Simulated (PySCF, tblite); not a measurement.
# C₇H₁₆BP: geometry, infrared bands and NMR shifts

Aim: predict the infrared bands and NMR shifts of C₇H₁₆BP (`[BH3-][P@@+]1(CC)CC=C(C)C1`).

The runs use tblite 0.8.0 and PySCF 2.14.0, with density-fitted response routines of our own; the level of theory stands in each step. All values are computed, except where a source is named. Atoms are numbered from 0 throughout.

### Step 1. The starting structure

25 atoms, charge 0, multiplicity 1; geometry from: force field or distance geometry start.

Bonds of the start (Å): B0–P1 1.86, P1–C2 1.78, C2–C3 1.53, P1–C4 1.83, C4–C5 1.46, C5–C6 1.29, C6–C7 1.53, C6–C8 1.47, C8–P1 1.84, B0–H9 1.19, B0–H10 1.20, B0–H11 1.19, C2–H12 1.13, C2–H13 1.10, C3–H14 1.12, C3–H15 1.12, C3–H16 1.11, C4–H17 1.12, C4–H18 1.09, C5–H19 1.13, C7–H20 1.11, C7–H21 1.11, C7–H22 1.11, C8–H23 1.11, C8–H24 1.09.

### Step 2. Geometry optimisation with GFN2-xTB

The job: settings as JSON, then the geometry in Å.

```
{"job": {"kind": "relax", "xc": "GFN2-xTB", "basis": "xTB"}, "charge": 0, "multiplicity": 1}
B     -0.797400    -0.455700    -2.122700
P     -0.666600    -0.435100    -0.267400
C     -2.206800    -0.411700     0.629600
C     -2.428700     0.939100     1.314900
C      0.474500    -1.742100     0.298700
C      1.751100    -1.063800     0.077700
C      1.764200     0.222400     0.100400
C      3.036700     1.048300    -0.096800
C      0.474800     0.875800     0.339300
H     -1.253000    -1.478600    -2.516500
H     -1.550200     0.407200    -2.478000
H      0.235500    -0.285800    -2.679300
H     -3.043700    -0.472900    -0.126500
H     -2.373400    -1.255900     1.308800
H     -2.375800     0.820000     2.426400
H     -1.647500     1.673600     1.001400
H     -3.393800     1.383000     0.983900
H      0.412200    -2.643000    -0.360200
H      0.274300    -2.034300     1.333800
H      2.695400    -1.662100    -0.088900
H      2.850700     2.043100     0.351300
H      3.232900     1.194900    -1.176200
H      3.857900     0.566900     0.471700
H      0.351700     0.951800     1.439000
H      0.314100     1.839000    -0.155300
```

Command:

```
$ OMP_NUM_THREADS=1 python probes_run.py task.json out
```

One launch serves the whole session: the jobs run in the order shown.

The log of the run:

```text
step      E/eV     max force
  0    -730.87522    3.737
  1    -731.18878    2.623
  2    -731.31984    0.903
  3    -731.38573    0.632
  4    -731.44333    0.438
  5    -731.46213    0.308
  6    -731.47381    0.204
  7    -731.48102    0.176
  8    -731.49086    0.267
  9    -731.50127    0.272
 10    -731.51116    0.206
 11    -731.51793    0.169
 12    -731.52279    0.146
 13    -731.52835    0.168
 14    -731.53579    0.193
 15    -731.54352    0.236
 16    -731.54986    0.205
 17    -731.55492    0.180
 18    -731.55923    0.142
 19    -731.56349    0.171
 20    -731.56803    0.236
 21    -731.57254    0.228
 22    -731.57719    0.160
 23    -731.58213    0.158
 24    -731.58726    0.143
 25    -731.59255    0.212
 26    -731.59834    0.242
 27    -731.60524    0.206
 28    -731.61349    0.196
 29    -731.62189    0.169
 30    -731.62946    0.175
 31    -731.63700    0.241
 32    -731.63795    0.469
 33    -731.65125    0.265
 34    -731.65717    0.170
 35    -731.66570    0.146
 36    -731.66770    0.144
 37    -731.67339    0.110
 38    -731.67646    0.115
 39    -731.67931    0.120
 40    -731.68371    0.164
 41    -731.68923    0.160
 42    -731.69435    0.137
 43    -731.69766    0.133
 44    -731.69878    0.227
 45    -731.70307    0.126
 46    -731.70633    0.106
 47    -731.70954    0.106
 48    -731.71225    0.093
 49    -731.71488    0.089
 50    -731.71744    0.082
 51    -731.72002    0.086
 52    -731.72222    0.079
 53    -731.72392    0.072
 54    -731.72525    0.085
 55    -731.72631    0.077
 56    -731.72743    0.099
 57    -731.72861    0.081
 58    -731.73017    0.048
 59    -731.73091    0.048
 60    -731.73184    0.059
 61    -731.73253    0.064
 62    -731.73353    0.063
 63    -731.73480    0.064
 64    -731.73628    0.068
 65    -731.73764    0.079
 66    -731.73895    0.085
 67    -731.74040    0.083
 68    -731.74188    0.091
 69    -731.74333    0.089
 70    -731.74472    0.080
 71    -731.74637    0.071
 72    -731.74740    0.065
 73    -731.74888    0.072
 74    -731.75011    0.072
 75    -731.75173    0.093
 76    -731.75355    0.103
 77    -731.75549    0.099
 78    -731.75725    0.103
 79    -731.75913    0.097
 80    -731.76114    0.141
 81    -731.76442    0.129
 82    -731.76894    0.092
 83    -731.77253    0.106
 84    -731.77622    0.136
 85    -731.78108    0.202
 86    -731.78290    0.292
 87    -731.78683    0.186
 88    -731.79076    0.120
 89    -731.79322    0.130
 90    -731.79600    0.133
 91    -731.79867    0.177
 92    -731.80292    0.200
 93    -731.80741    0.196
 94    -731.81153    0.167
 95    -731.81470    0.121
 96    -731.81698    0.136
 97    -731.81966    0.137
 98    -731.82217    0.084
 99    -731.82406    0.075
100    -731.82581    0.097
101    -731.82772    0.118
102    -731.82976    0.119
103    -731.83180    0.102
104    -731.83323    0.094
105    -731.83442    0.073
106    -731.83562    0.075
107    -731.83700    0.088
108    -731.83825    0.104
109    -731.83970    0.146
110    -731.84154    0.139
111    -731.84374    0.134
112    -731.84590    0.113
113    -731.84720    0.113
114    -731.84869    0.082
115    -731.85049    0.122
116    -731.85238    0.144
117    -731.85410    0.129
118    -731.85568    0.102
119    -731.85713    0.107
120    -731.85929    0.125
121    -731.86120    0.119
122    -731.86310    0.096
123    -731.86437    0.076
124    -731.86553    0.065
125    -731.86627    0.070
126    -731.86706    0.067
127    -731.86760    0.041
128    -731.86805    0.041
129    -731.86836    0.042
130    -731.86868    0.037
131    -731.86900    0.032
132    -731.86920    0.027
133    -731.86941    0.033
134    -731.86961    0.040
135    -731.86984    0.042
136    -731.87014    0.037
137    -731.87053    0.042
138    -731.87092    0.045
139    -731.87128    0.043
140    -731.87167    0.047
141    -731.87222    0.052
142    -731.87289    0.056
143    -731.87354    0.053
144    -731.87409    0.041
145    -731.87460    0.043
146    -731.87517    0.048
147    -731.87577    0.049
148    -731.87618    0.055
149    -731.87656    0.044
150    -731.87686    0.032
151    -731.87732    0.039
152    -731.87756    0.036
153    -731.87794    0.032
154    -731.87821    0.032
155    -731.87853    0.036
156    -731.87885    0.037
157    -731.87919    0.035
158    -731.87949    0.031
159    -731.87975    0.031
160    -731.87993    0.029
161    -731.88005    0.025
162    -731.88015    0.022
163    -731.88024    0.019
164    -731.88036    0.022
165    -731.88051    0.022
166    -731.88067    0.026
167    -731.88083    0.025
168    -731.88098    0.028
169    -731.88115    0.028
170    -731.88139    0.036
171    -731.88173    0.045
172    -731.88214    0.050
173    -731.88259    0.062
174    -731.88307    0.053
175    -731.88359    0.072
176    -731.88428    0.085
177    -731.88519    0.068
178    -731.88653    0.082
179    -731.88705    0.045
180    -731.88800    0.055
181    -731.88901    0.058
182    -731.88965    0.056
183    -731.89023    0.051
184    -731.89079    0.058
185    -731.89127    0.061
186    -731.89174    0.070
187    -731.89224    0.053
188    -731.89281    0.054
189    -731.89330    0.055
190    -731.89393    0.072
191    -731.89471    0.092
192    -731.89594    0.100
193    -731.89752    0.095
194    -731.89909    0.079
195    -731.89902    0.160
196    -731.90107    0.073
197    -731.90193    0.060
198    -731.90321    0.041
199    -731.90465    0.065
200    -731.90550    0.059
201    -731.90632    0.049
202    -731.90691    0.052
203    -731.90722    0.043
204    -731.90751    0.035
205    -731.90777    0.027
206    -731.90797    0.032
207    -731.90820    0.031
208    -731.90839    0.026
209    -731.90854    0.020
210    -731.90868    0.020
211    -731.90882    0.025
212    -731.90901    0.031
213    -731.90925    0.034
214    -731.90955    0.043
215    -731.90986    0.047
216    -731.91015    0.039
217    -731.91042    0.039
218    -731.91066    0.037
219    -731.91092    0.034
220    -731.91117    0.039
221    -731.91141    0.044
222    -731.91162    0.029
223    -731.91178    0.021
224    -731.91188    0.019
225    -731.91195    0.020
226    -731.91202    0.017
227    -731.91210    0.019
228    -731.91219    0.022
229    -731.91228    0.021
230    -731.91237    0.019
231    -731.91244    0.014
232    -731.91249    0.013
233    -731.91253    0.013
234    -731.91257    0.013
235    -731.91262    0.014
236    -731.91267    0.013
237    -731.91271    0.011
238    -731.91275    0.014
239    -731.91279    0.015
240    -731.91282    0.011
241    -731.91284    0.009
```

The steps of the relaxation: (not every step is listed)

| step | energy from step 0 (eV) | largest force (eV/Å) |
| --- | --- | --- |
| 0 | 0.0000 | 3.7365 |
| 1 | -0.3136 | 2.6229 |
| 2 | -0.4446 | 0.9031 |
| 3 | -0.5105 | 0.6320 |
| 4 | -0.5681 | 0.4382 |
| 5 | -0.5869 | 0.3079 |
| 6 | -0.5986 | 0.2045 |
| 7 | -0.6058 | 0.1761 |
| 8 | -0.6156 | 0.2674 |
| 30 | -0.7542 | 0.1753 |
| 52 | -0.8470 | 0.0791 |
| 74 | -0.8749 | 0.0720 |
| 96 | -0.9418 | 0.1356 |
| 118 | -0.9805 | 0.1018 |
| 140 | -0.9964 | 0.0475 |
| 162 | -1.0049 | 0.0224 |
| 184 | -1.0156 | 0.0581 |
| 206 | -1.0327 | 0.0324 |
| 228 | -1.0370 | 0.0218 |
| 236 | -1.0375 | 0.0128 |
| 237 | -1.0375 | 0.0114 |
| 238 | -1.0375 | 0.0143 |
| 239 | -1.0376 | 0.0147 |
| 240 | -1.0376 | 0.0114 |
| 241 | -1.0376 | 0.0095 |

Distances of close pairs at the start and the end, largest changes first:

| bond | before (Å) | after (Å) | change (Å) |
| --- | --- | --- | --- |
| P1–C2 | 1.783 | 1.850 | +0.067 |
| B0–P1 | 1.860 | 1.920 | +0.060 |
| C5–H19 | 1.130 | 1.079 | -0.051 |
| C6–C8 | 1.465 | 1.506 | +0.041 |
| C5–C6 | 1.286 | 1.325 | +0.039 |
| C6–C7 | 1.530 | 1.493 | -0.037 |
| C4–C5 | 1.462 | 1.498 | +0.036 |
| C2–H12 | 1.130 | 1.094 | -0.036 |

The final coordinates are the input of the step that follows.

### Step 3. Vibrational analysis with GFN2-xTB

The job: settings as JSON, then the geometry in Å.

```
{"job": {"kind": "ir", "xc": "GFN2-xTB", "basis": "xTB"}, "charge": 0, "multiplicity": 1}
B     -1.600157    -0.249435    -2.283051
P     -0.603273    -0.327354    -0.644191
C     -1.520603    -0.289792     0.961751
C     -2.467340     0.900885     1.025314
C      0.525976    -1.768422    -0.371651
C      1.728329    -1.197564     0.316055
C      1.854091     0.121538     0.332104
C      2.984479     0.885732     0.937502
C      0.755883     0.893443    -0.350539
H     -2.364089    -1.163238    -2.223467
H     -2.131853     0.816586    -2.294387
H     -0.771917    -0.374620    -3.132519
H     -2.093431    -1.220206     1.017342
H     -0.805881    -0.273028     1.789637
H     -1.916546     1.838970     0.980884
H     -3.154931     0.871673     0.182918
H     -3.044334     0.886456     1.948525
H      0.796706    -2.199181    -1.341023
H      0.038909    -2.553253     0.212814
H      2.454857    -1.868001     0.749045
H      2.615908     1.566546     1.704946
H      3.483421     1.484725     0.175846
H      3.711398     0.213603     1.386023
H      0.415944     1.745237     0.244035
H      1.097520     1.282843    -1.314779
```

The log of the run:

```text
mode    cm-1     km/mol
  1      49.9      1.97
  2      83.1      2.80
  3     105.2      3.75
  4     127.7      0.22
  5     134.7      3.34
  6     159.8      0.20
  7     174.9      1.35
  8     195.1      0.13
  9     239.2      1.86
 10     252.5      0.13
 11     301.1      0.34
 12     319.4      1.78
 13     394.2      2.88
 14     417.6      2.67
 15     559.1      7.40
 16     600.7     16.99
 17     691.9     18.58
 18     711.4     15.86
 19     724.3     12.61
 20     742.0     16.38
 21     778.3     15.93
 22     783.5     54.67
 23     796.3     13.59
 24     808.2     23.37
 25     861.7     29.86
 26     884.8      4.51
 27     981.4      4.77
 28     983.9      9.99
 29    1006.4     20.23
 30    1011.2      9.28
 31    1048.3     10.36
 32    1065.8      4.67
 33    1077.4      9.54
 34    1084.3    187.69
 35    1098.0      0.96
 36    1150.9      2.75
 37    1198.7     17.83
 38    1207.8     36.06
 39    1212.6     27.54
 40    1220.3     27.13
 41    1224.2      2.94
 42    1251.6      1.31
 43    1285.8     17.52
 44    1402.7      6.06
 45    1407.3      3.11
 46    1424.0      4.35
 47    1426.6      1.92
 48    1440.7      1.48
 49    1476.7      5.68
 50    1481.0      5.09
 51    1493.3      4.27
 52    1495.9      4.39
 53    1731.0     10.01
 54    2420.9    196.88
 55    2427.0    185.85
 56    2440.9    143.48
 57    2922.5     11.16
 58    2927.0     15.24
 59    2937.0     25.70
 60    2944.2      7.25
 61    2950.2     13.26
 62    2953.9     29.52
 63    2996.7     24.74
 64    3011.8     26.44
 65    3017.3     42.76
 66    3024.0     29.47
 67    3039.7     10.06
 68    3046.5     26.18
 69    3085.7     52.76
```

Which atoms move in the most intense modes:

| cm⁻¹ | km/mol | atoms |
| --- | --- | --- |
| 784 | 54.7 | H19 26 %, C4 15 %, P1 14 %, H18 10 % |
| 1084 | 187.7 | H9 28 %, H10 27 %, H11 26 %, B0 16 % |
| 1208 | 36.1 | H9 50 %, H11 29 %, H10 15 % |
| 2421 | 196.9 | H11 73 %, H9 16 % |
| 2427 | 185.8 | H9 64 %, H10 18 %, H11 10 % |
| 2441 | 143.5 | H10 73 %, H9 13 %, H11 10 % |
| 3017 | 42.8 | H16 54 %, H14 37 % |
| 3086 | 52.8 | H19 92 % |

### Step 4. Shielding tensors: PBE0/pcSseg-1

Same as in step 3 but for these lines:

```diff
@@ -1,2 +1,2 @@
-{"job": {"kind": "ir", "xc": "GFN2-xTB", "basis": "xTB"}, "charge": 0, "multiplicity": 1}
+{"job": {"kind": "nmr", "xc": "PBE0", "basis": "pcSseg-1"}, "charge": 0, "multiplicity": 1}
 B     -1.600157    -0.249435    -2.283051
```

With the program's defaults for keys left out, this is: GIAO PBE0/pcSseg-1 NMR shielding, non-relativistic, gas phase.

The log of the run:

```text
coarse grid: 20232 points
cycle   1  E = -641.8721101554  dE =  9.874e-01  |g| = 5.427e-01  |ddm| = 4.382e+00
cycle   2  E = -641.8848380869  dE = -1.273e-02  |g| = 5.163e-01  |ddm| = 1.191e+00
cycle   3  E = -641.9608800424  dE = -7.604e-02  |g| = 3.749e-02  |ddm| = 5.571e-01
cycle   4  E = -641.9611332409  dE = -2.532e-04  |g| = 2.049e-02  |ddm| = 6.964e-02
cycle   5  E = -641.9612536460  dE = -1.204e-04  |g| = 4.120e-03  |ddm| = 2.768e-02
cycle   6  E = -641.9612568107  dE = -3.165e-06  |g| = 2.162e-03  |ddm| = 5.904e-03
final grid: 187544 points
cycle   7  E = -642.0168547724  dE = -5.956e-05  |g| = 1.119e-02  |ddm| = 4.430e-02
cycle   8  E = -642.0168367669  dE =  1.801e-05  |g| = 1.409e-02  |ddm| = 2.231e-02
cycle   9  E = -642.0168863939  dE = -4.963e-05  |g| = 2.532e-03  |ddm| = 1.386e-02
cycle  10  E = -642.0168880503  dE = -1.656e-06  |g| = 2.910e-04  |ddm| = 2.502e-03
cycle  11  E = -642.0168880682  dE = -1.785e-08  |g| = 1.241e-04  |ddm| = 4.196e-04
cycle  12  E = -642.0168880727  dE = -4.537e-09  |g| = 2.248e-05  |ddm| = 1.810e-04
cycle  13  E = -642.0168880728  dE = -1.262e-10  |g| = 6.903e-06  |ddm| = 3.021e-05
converged SCF energy = -642.0168880728

GIAO shielding tensors (ppm)
atom      isotropic    diamagn.    paramagn.     s11        s22        s33       span
  0 B      151.138     189.908     -38.770    144.648    150.737    158.030     13.382
  1 P      286.135     968.775    -682.641    209.456    301.467    347.480    138.024
  2 C      162.152     255.239     -93.087    146.598    164.823    175.036     28.438
  3 C      177.420     247.714     -70.294    169.968    175.182    187.109     17.141
  4 C      148.190     257.258    -109.067    126.641    147.975    169.955     43.314
  5 C       56.745     255.758    -199.013    -40.982     81.571    129.646    170.628
  6 C       40.942     264.842    -223.900    -68.142     55.889    135.080    203.223
  7 C      164.718     243.398     -78.680    149.314    156.261    188.578     39.264
  8 C      148.871     256.945    -108.075    126.383    142.518    177.712     51.330
  9 H       31.020      30.032       0.988     27.474     29.061     36.525      9.051
 10 H       30.789      30.234       0.554     27.110     29.752     35.503      8.393
 11 H       30.960      30.216       0.744     27.264     29.540     36.075      8.810
 12 H       30.332      32.977      -2.646     25.190     29.300     36.505     11.315
 13 H       29.964      34.527      -4.563     24.738     30.724     34.431      9.693
 14 H       30.906      31.433      -0.527     25.466     30.635     36.615     11.149
 15 H       30.158      29.783       0.375     24.513     29.924     36.036     11.522
 16 H       30.442      28.024       2.418     25.324     27.179     38.824     13.500
 17 H       28.860      32.509      -3.649     24.277     27.210     35.092     10.815
 18 H       29.489      33.397      -3.909     25.440     27.806     35.220      9.780
 19 H       26.011      33.494      -7.483     23.216     26.530     28.289      5.073
 20 H       29.940      28.643       1.298     25.563     28.670     35.588     10.025
 21 H       29.867      27.338       2.529     25.543     27.867     36.192     10.649
 22 H       29.539      27.946       1.593     24.893     28.118     35.606     10.713
 23 H       29.574      35.354      -5.780     24.939     30.052     33.732      8.792
 24 H       29.164      33.900      -4.737     24.398     28.381     34.712     10.314
```

Wall time 2.6 min (1 thread, shared host).

The references, computed at this level on geometries of the same kind, shield at (ppm): 1H TMS 31.72, 13C TMS 186.9, 31P H3PO4 318.4, 11B BF3·OEt2 100.1. Their shielding less the atom's gives the shift. The references are single molecules in the gas phase, so shifts against H2O, NH3, PH3, H3PO4 or CFCl3 are not on the usual liquid scales and can be off by tens of ppm. Atoms listed in one row are averaged.

| atoms | environment | σ (ppm) | δ (ppm) | δ scaled to CDCl3 |
| --- | --- | --- | --- | --- |
| C6 | fully substituted alkene carbon | 40.9 | 146.0 | 140.6 |
| C5 | alkene CH | 56.7 | 130.2 | 125.1 |
| C4 | allylic sp3 CH2 bonded to P | 148.2 | 38.7 | 35.9 |
| C8 | allylic sp3 CH2 bonded to P | 148.9 | 38.1 | 35.2 |
| C2 | sp3 CH2 bonded to P | 162.2 | 24.8 | 22.3 |
| C7 | allylic methyl carbon | 164.7 | 22.2 | 19.8 |
| C3 | methyl carbon | 177.4 | 9.5 | 7.4 |
| H19 | hydrogen on an alkene CH | 26.01 | 5.71 | 5.48 |
| H17 | hydrogen on an allylic sp3 CH2 bonded to P | 28.86 | 2.86 | 2.80 |
| H24 | hydrogen on an allylic sp3 CH2 bonded to P | 29.16 | 2.55 | 2.51 |
| H18 | hydrogen on an allylic sp3 CH2 bonded to P | 29.49 | 2.23 | 2.21 |
| H23 | hydrogen on an allylic sp3 CH2 bonded to P | 29.57 | 2.14 | 2.13 |
| H20, H21, H22 | hydrogen on an allylic methyl carbon | 29.78 | 1.93 | 1.93 |
| H13 | hydrogen on an sp3 CH2 bonded to P | 29.96 | 1.75 | 1.76 |
| H12 | hydrogen on an sp3 CH2 bonded to P | 30.33 | 1.39 | 1.41 |
| H14, H15, H16 | hydrogen on a methyl carbon | 30.50 | 1.22 | 1.25 |
| H9, H10, H11 | hydrogen on a boron bonded to P | 30.92 | 0.79 | – |
| B0 | boron bonded to P, 3 H | 151.1 | -51.1 | – |
| P1 | phosphorus bonded to 3 C, B, in a 5-membered ring | 286.1 | 32.2 | – |

The scaled column applies a straight-line fit of computed shieldings to shifts measured in CDCl3 (root-mean-square error 0.16 ppm for H, 1.9 ppm for C).

Charges from the same density, by scheme (e):

| atoms | Mulliken | IAO | Hirshfeld | ESP fit |
| --- | --- | --- | --- | --- |
| B0 | -0.15 | -0.69 | -0.17 | -0.29 |
| P1 | 0.27 | 1.03 | 0.39 | 0.34 |
| C2 | -0.40 | -0.44 | -0.10 | 0.12 |
| C3 | -0.27 | -0.42 | -0.11 | -0.36 |
| C4 | -0.32 | -0.46 | -0.10 | -0.12 |
| C5 | -0.04 | -0.18 | -0.06 | -0.36 |
| C6 | -0.38 | 0.02 | 0.01 | 0.31 |
| C7 | -0.13 | -0.42 | -0.11 | -0.73 |
| C8 | -0.30 | -0.47 | -0.10 | -0.17 |

Mayer bond orders: B0–P1 0.88, P1–C2 0.95, C2–C3 1.05, P1–C4 0.95, C4–C5 1.02, C5–C6 1.85, C6–C7 1.08, C6–C8 1.01, C8–P1 0.93.

Ring of atoms P1, C4, C5, C6, C8: NICS(0) -3.0, NICS(1) -3.4, NICS(1)zz -2.2 ppm (means of both faces).

### Step 5. Summary of results

| quantity | value |
| --- | --- |
| strongest single infrared mode (GFN2-xTB) | 2421 cm⁻¹, 197 km/mol |
| zero-point energy (GFN2-xTB) | 131.4 kcal/mol |
| 13C shifts against TMS (PBE0/pcSseg-1) | 146.0, 130.2, 38.7, 38.1, 24.8, 22.2, 9.5 ppm |
| 1H shifts against TMS (PBE0/pcSseg-1, means over atoms taken as alike) | 5.71, 2.86, 2.55, 2.23, 2.14, 1.93, 1.75, 1.39, 1.22, 0.79 ppm |
| 11B shifts against BF3·OEt2 (PBE0/pcSseg-1) | -51.1 ppm |
| 31P shifts against H3PO4 (PBE0/pcSseg-1) | 32.2 ppm |

What this shows: Over 241 steps the energy fell by 1.038 eV; of the close pairs, P1–C2 changed most, 1.783 to 1.850 Å. All 69 modes are real, so the xTB geometry is a minimum. The strongest single mode, at 2421 cm⁻¹, moves mainly H11. GFN2-xTB is a fitted tight-binding method: band positions and strengths are rough. Its intensities can rank the bands wrongly. The most deshielded hydrogen is H19 (hydrogen on an alkene CH), at 5.71 ppm: olefinic region. At PBE0/pcSseg-1: The widest tensor belongs to C6: span 203 ppm, with a paramagnetic part of -224 ppm.
